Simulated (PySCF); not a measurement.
# AlAsH8OSi: NMR shifts at several levels of theory, part 2 of 2

PySCF 2.14.0. Atoms count from 0. Earlier steps stand in the parts before.

## 6. NMR shieldings: PBE0/cc-pVDZ

Job settings and geometry (Å):

```
{"job": {"kind": "nmr", "xc": "PBE0", "basis": "cc-pVDZ", "pop": true}, "charge": 0, "multiplicity": 1}
Si     2.288923    -0.085236     0.776379
O      1.092870    -0.168131    -0.335016
Al    -0.145010    -0.320008    -1.524748
As    -2.154836     0.279532     0.141023
H      2.813451    -1.446097     1.115426
H      1.778387     0.534660     2.043452
H      3.432157     0.746684     0.285969
H     -0.339584     0.897916    -2.532521
H     -0.626038    -1.794465    -1.890777
H     -2.172047     1.622559     0.832760
H     -3.600529     0.274235    -0.299402
H     -2.328541    -0.569919     1.378405
```

Level: GIAO PBE0/cc-pVDZ NMR shielding, non-relativistic, gas phase.

What it wrote:

```text
coarse grid: 45056 points
cycle   1  E = -2847.1228738515  dE = -7.266e-01  |g| = 7.990e-01  |ddm| = 5.808e+00
cycle   2  E = -2846.7211312411  dE =  4.017e-01  |g| = 1.589e+00  |ddm| = 2.792e+00
cycle   3  E = -2847.2494576857  dE = -5.283e-01  |g| = 6.633e-02  |ddm| = 1.850e+00
cycle   4  E = -2847.2506801533  dE = -1.222e-03  |g| = 1.815e-02  |ddm| = 1.799e-01
cycle   5  E = -2847.2508046888  dE = -1.245e-04  |g| = 3.126e-03  |ddm| = 5.615e-02
cycle   6  E = -2847.2508083189  dE = -3.630e-06  |g| = 3.937e-04  |ddm| = 1.023e-02
final grid: 91080 points
cycle   7  E = -2847.2508304774  dE = -5.679e-08  |g| = 2.787e-04  |ddm| = 2.385e-03
cycle   8  E = -2847.2508304865  dE = -9.142e-09  |g| = 2.510e-04  |ddm| = 1.398e-03
cycle   9  E = -2847.2508305054  dE = -1.890e-08  |g| = 6.830e-05  |ddm| = 5.947e-04
cycle  10  E = -2847.2508305063  dE = -8.977e-10  |g| = 1.001e-05  |ddm| = 9.564e-05
converged SCF energy = -2847.2508305063

GIAO shielding tensors (ppm)
atom      isotropic    diamagn.    paramagn.     s11        s22        s33       span
  0 Si     461.469     880.978    -419.509    423.739    426.869    533.798    110.059
  1 O      315.392     387.868     -72.476    259.265    321.409    365.501    106.236
  2 Al     499.996     795.881    -295.885    450.327    516.382    533.279     82.952
  3 As    1940.558    2875.502    -934.944   1907.607   1945.237   1968.830     61.224
  4 H       26.181      28.812      -2.631     22.845     24.311     31.387      8.542
  5 H       26.316      30.205      -3.888     22.462     25.524     30.963      8.500
  6 H       26.180      28.464      -2.285     22.768     24.269     31.502      8.734
  7 H       26.629      28.563      -1.934     23.489     24.794     31.604      8.115
  8 H       26.622      28.606      -1.983     23.483     24.818     31.566      8.083
  9 H       27.757      28.955      -1.198     21.367     22.286     39.618     18.251
 10 H       27.947      27.558       0.390     21.334     22.034     40.473     19.139
 11 H       27.776      29.090      -1.314     21.433     22.337     39.558     18.124
```

Wall time 12 s (1 thread of Arm Neoverse V2, shared host); peak memory 0.63 GiB.

In short: δ Si0 -42.9, O1 27.9, Al2 38.6, As3 79, H4 5.06, H7 4.66 ppm (means over like atoms).

## 7. NMR shieldings: PBE0/cc-pVTZ

Settings changed since step 6:

```diff
@@ -1,2 +1,2 @@
-{"job": {"kind": "nmr", "xc": "PBE0", "basis": "cc-pVDZ", "pop": true}, "charge": 0, "multiplicity": 1}
+{"job": {"kind": "nmr", "xc": "PBE0", "basis": "cc-pVTZ", "pop": true}, "charge": 0, "multiplicity": 1}
 Si     2.288923    -0.085236     0.776379
```

Level: GIAO PBE0/cc-pVTZ NMR shielding, non-relativistic, gas phase.

What it wrote:

```text
coarse grid: 45056 points
cycle   1  E = -2847.2488474072  dE = -7.728e-01  |g| = 8.951e-01  |ddm| = 6.024e+00
cycle   2  E = -2846.8036514683  dE =  4.452e-01  |g| = 1.712e+00  |ddm| = 2.663e+00
cycle   3  E = -2847.3867637783  dE = -5.831e-01  |g| = 1.361e-01  |ddm| = 1.839e+00
cycle   4  E = -2847.3900726161  dE = -3.309e-03  |g| = 4.525e-02  |ddm| = 1.993e-01
cycle   5  E = -2847.3903033279  dE = -2.307e-04  |g| = 7.661e-03  |ddm| = 4.775e-02
cycle   6  E = -2847.3903154092  dE = -1.208e-05  |g| = 1.538e-03  |ddm| = 1.243e-02
cycle   7  E = -2847.3903159424  dE = -5.331e-07  |g| = 3.960e-04  |ddm| = 3.180e-03
final grid: 91080 points
cycle   8  E = -2847.3902869047  dE = -8.054e-08  |g| = 3.795e-04  |ddm| = 2.535e-03
cycle   9  E = -2847.3902868997  dE =  5.015e-09  |g| = 4.440e-04  |ddm| = 1.335e-03
cycle  10  E = -2847.3902869440  dE = -4.429e-08  |g| = 1.009e-04  |ddm| = 6.536e-04
cycle  11  E = -2847.3902869459  dE = -1.916e-09  |g| = 9.639e-06  |ddm| = 1.268e-04
cycle  12  E = -2847.3902869459  dE = -1.637e-11  |g| = 3.824e-06  |ddm| = 1.385e-05
converged SCF energy = -2847.3902869459

GIAO shielding tensors (ppm)
atom      isotropic    diamagn.    paramagn.     s11        s22        s33       span
  0 Si     402.706     885.647    -482.940    356.089    360.275    491.756    135.667
  1 O      306.805     359.958     -53.154    257.670    313.218    349.526     91.856
  2 Al     450.271     802.099    -351.828    394.563    467.111    489.141     94.578
  3 As    1862.233    2876.107   -1013.873   1834.569   1862.276   1889.855     55.285
  4 H       26.087      28.932      -2.845     23.034     24.144     31.082      8.048
  5 H       26.210      30.554      -4.344     22.669     25.237     30.724      8.055
  6 H       26.089      28.503      -2.414     22.963     24.123     31.182      8.219
  7 H       26.676      28.993      -2.317     23.715     24.990     31.323      7.609
  8 H       26.667      29.033      -2.366     23.700     25.014     31.286      7.586
  9 H       27.693      29.010      -1.317     21.448     22.236     39.395     17.946
 10 H       27.814      27.808       0.006     21.272     21.980     40.188     18.916
 11 H       27.711      29.134      -1.424     21.506     22.279     39.347     17.841
```

It took 39 s on 1 thread of Arm Neoverse V2, shared host; peak memory 1 GiB.

Key values: δ Si0 -42.7, O1 28.0, Al2 42.4, As3 105, H4 5.16, H7 4.62 ppm (means over like atoms).

## 8. Shielding tensors: PBE0/aug-cc-pVDZ

Settings changed since step 7:

```diff
@@ -1,2 +1,2 @@
-{"job": {"kind": "nmr", "xc": "PBE0", "basis": "cc-pVTZ", "pop": true}, "charge": 0, "multiplicity": 1}
+{"job": {"kind": "nmr", "xc": "PBE0", "basis": "aug-cc-pVDZ", "pop": true}, "charge": 0, "multiplicity": 1}
 Si     2.288923    -0.085236     0.776379
```

With the program's defaults for keys left out, this is: GIAO PBE0/aug-cc-pVDZ NMR shielding, non-relativistic, gas phase.

What it wrote:

```text
coarse grid: 45056 points
cycle   1  E = -2847.1313132392  dE = -7.257e-01  |g| = 8.029e-01  |ddm| = 7.150e+00
cycle   2  E = -2846.7031144460  dE =  4.282e-01  |g| = 1.625e+00  |ddm| = 3.343e+00
cycle   3  E = -2847.2594772528  dE = -5.564e-01  |g| = 6.976e-02  |ddm| = 2.284e+00
cycle   4  E = -2847.2607874592  dE = -1.310e-03  |g| = 1.981e-02  |ddm| = 2.869e-01
cycle   5  E = -2847.2609249299  dE = -1.375e-04  |g| = 3.498e-03  |ddm| = 6.585e-02
cycle   6  E = -2847.2609293255  dE = -4.396e-06  |g| = 4.653e-04  |ddm| = 1.391e-02
final grid: 91080 points
cycle   7  E = -2847.2609511683  dE = -9.194e-08  |g| = 3.278e-04  |ddm| = 8.044e-03
cycle   8  E = -2847.2609511844  dE = -1.607e-08  |g| = 2.574e-04  |ddm| = 2.000e-03
cycle   9  E = -2847.2609512090  dE = -2.464e-08  |g| = 4.129e-05  |ddm| = 7.762e-04
cycle  10  E = -2847.2609512093  dE = -2.947e-10  |g| = 1.429e-05  |ddm| = 7.660e-05
converged SCF energy = -2847.2609512093

GIAO shielding tensors (ppm)
atom      isotropic    diamagn.    paramagn.     s11        s22        s33       span
  0 Si     457.255     889.166    -431.911    412.914    415.849    543.002    130.088
  1 O      312.746     389.669     -76.923    260.741    319.167    358.331     97.590
  2 Al     502.021     807.750    -305.729    455.218    516.763    534.082     78.865
  3 As    1934.097    2885.005    -950.908   1880.635   1959.357   1962.298     81.662
  4 H       26.106      28.546      -2.440     22.809     24.273     31.236      8.427
  5 H       26.224      30.726      -4.501     22.456     25.369     30.848      8.392
  6 H       26.111      28.001      -1.890     22.753     24.246     31.335      8.582
  7 H       26.596      29.172      -2.576     23.571     24.848     31.369      7.797
  8 H       26.582      29.173      -2.591     23.554     24.860     31.332      7.778
  9 H       27.696      29.104      -1.408     21.426     22.253     39.410     17.984
 10 H       27.836      26.926       0.909     21.271     22.013     40.223     18.952
 11 H       27.713      29.164      -1.451     21.495     22.301     39.344     17.849
```

Run time: 23 s. Hardware: 1 thread of Arm Neoverse V2, shared host; peak memory 0.85 GiB.

This run: δ Si0 -40.5, O1 23.2, Al2 39.1, As3 78, H4 5.25, H7 4.81 ppm (means over like atoms).

## 9. Shielding tensors: PBE0/pcSseg-0

Settings changed since step 8:

```diff
@@ -1,2 +1,2 @@
-{"job": {"kind": "nmr", "xc": "PBE0", "basis": "aug-cc-pVDZ", "pop": true}, "charge": 0, "multiplicity": 1}
+{"job": {"kind": "nmr", "xc": "PBE0", "basis": "pcSseg-0", "pop": true}, "charge": 0, "multiplicity": 1}
 Si     2.288923    -0.085236     0.776379
```

Method: GIAO PBE0/pcSseg-0 NMR shielding, non-relativistic, gas phase.

What it wrote:

```text
coarse grid: 45056 points
cycle   1  E = -2843.7990345434  dE = -1.347e+00  |g| = 8.108e-01  |ddm| = 3.206e+00
cycle   2  E = -2843.3994361377  dE =  3.996e-01  |g| = 1.593e+00  |ddm| = 2.903e+00
cycle   3  E = -2843.9204605919  dE = -5.210e-01  |g| = 9.799e-02  |ddm| = 2.273e+00
cycle   4  E = -2843.9229659262  dE = -2.505e-03  |g| = 2.285e-02  |ddm| = 1.987e-01
cycle   5  E = -2843.9231340881  dE = -1.682e-04  |g| = 2.526e-03  |ddm| = 4.164e-02
cycle   6  E = -2843.9231360832  dE = -1.995e-06  |g| = 3.913e-04  |ddm| = 4.301e-03
final grid: 91080 points
cycle   7  E = -2843.9231396153  dE = -4.849e-08  |g| = 2.661e-04  |ddm| = 1.353e-03
cycle   8  E = -2843.9231396235  dE = -8.165e-09  |g| = 2.197e-04  |ddm| = 7.714e-04
cycle   9  E = -2843.9231396361  dE = -1.259e-08  |g| = 6.282e-05  |ddm| = 3.740e-04
cycle  10  E = -2843.9231396368  dE = -7.340e-10  |g| = 6.012e-06  |ddm| = 6.816e-05
converged SCF energy = -2843.9231396368

GIAO shielding tensors (ppm)
atom      isotropic    diamagn.    paramagn.     s11        s22        s33       span
  0 Si     425.355     876.509    -451.154    372.125    377.010    526.930    154.805
  1 O      350.919     403.401     -52.482    195.723    405.525    451.509    255.787
  2 Al     441.291     791.059    -349.768    397.369    447.701    478.803     81.434
  3 As    1980.061    2872.230    -892.169   1915.297   1997.928   2026.958    111.661
  4 H       27.142      28.201      -1.059     23.027     25.304     33.095     10.068
  5 H       27.288      28.907      -1.619     22.574     26.628     32.662     10.087
  6 H       27.153      28.082      -0.929     22.951     25.286     33.222     10.271
  7 H       27.407      28.649      -1.242     23.847     25.823     32.551      8.704
  8 H       27.409      28.656      -1.247     23.843     25.863     32.520      8.677
  9 H       29.429      29.312       0.116     22.830     24.003     41.453     18.623
 10 H       29.604      29.001       0.602     22.836     23.758     42.217     19.381
 11 H       29.455      29.354       0.101     22.938     24.057     41.371     18.433
```

Wall time 6.2 s (1 thread of Arm Neoverse V2, shared host); peak memory 0.45 GiB.

In short: δ Si0 -76.8, O1 -13.1, Al2 34.6, As3 8, H4 5.64, H7 5.42 ppm (means over like atoms).

## 10. Side by side: NMR shifts

Shifts (ppm), means over like atoms, with basis size and wall time:

```csv
run,H4,H7,H9,Si0,O1,Al2,As3,functions,time
PBE0/6-31G*,5.30,5.06,3.53,-21.3,11.3,42.5,92,98,9.5 s
PBE0/def2-SVP,5.08,4.58,3.50,-54.3,29.3,32.6,68,122,11 s
PBE0/def2-TZVP,5.35,4.81,3.66,-51.3,34.7,38.7,106,201,25 s
PBE0/cc-pVDZ,5.06,4.66,3.46,-42.9,27.9,38.6,79,117,12 s
PBE0/cc-pVTZ,5.16,4.62,3.55,-42.7,28.0,42.4,105,253,39 s
PBE0/aug-cc-pVDZ,5.25,4.81,3.65,-40.5,23.2,39.1,78,185,23 s
PBE0/pcSseg-0,5.64,5.42,3.34,-76.8,-13.1,34.6,8,76,6.2 s
```

## 11. Results

What follows sums up all 2 parts.

| quantity | value |
| --- | --- |
| point group | C1 |
| rotational constants (main isotopes) | 4.49, 0.95, 0.81 GHz |
| 1H shifts against TMS (PBE0/6-31G*, means over atoms taken as alike) | 5.30, 5.06, 3.53 ppm |
| 29Si shifts against TMS (PBE0/6-31G*) | -21.3 ppm |
| 17O shifts against H2O (PBE0/6-31G*) | 11.3 ppm |
| 27Al shifts against AlH4- (PBE0/6-31G*) | 42.5 ppm |
| 75As shifts against AsH3 (PBE0/6-31G*) | 92 ppm |
| range of the shift of As3 | 8 to 106 ppm |

Single values in the summary come from the first run of each kind that ended normally (PBE0/6-31G*), which need not be the best level. Relaxing lowered the energy by 0.507 eV in 14 steps; the close pair that moved most is Al2–H8, from 1.523 to 1.594 Å. At PBE0/6-31G*: The widest tensor belongs to Si0: span 115 ppm, with a paramagnetic part of -440 ppm. In ppm, As3 moves most: its shift spreads over 97 ppm, from 8 (PBE0/pcSseg-0) to 106 (PBE0/def2-TZVP). Spin-orbit coupling is left out, which matters for shieldings and couplings at and beside the heavy atoms.
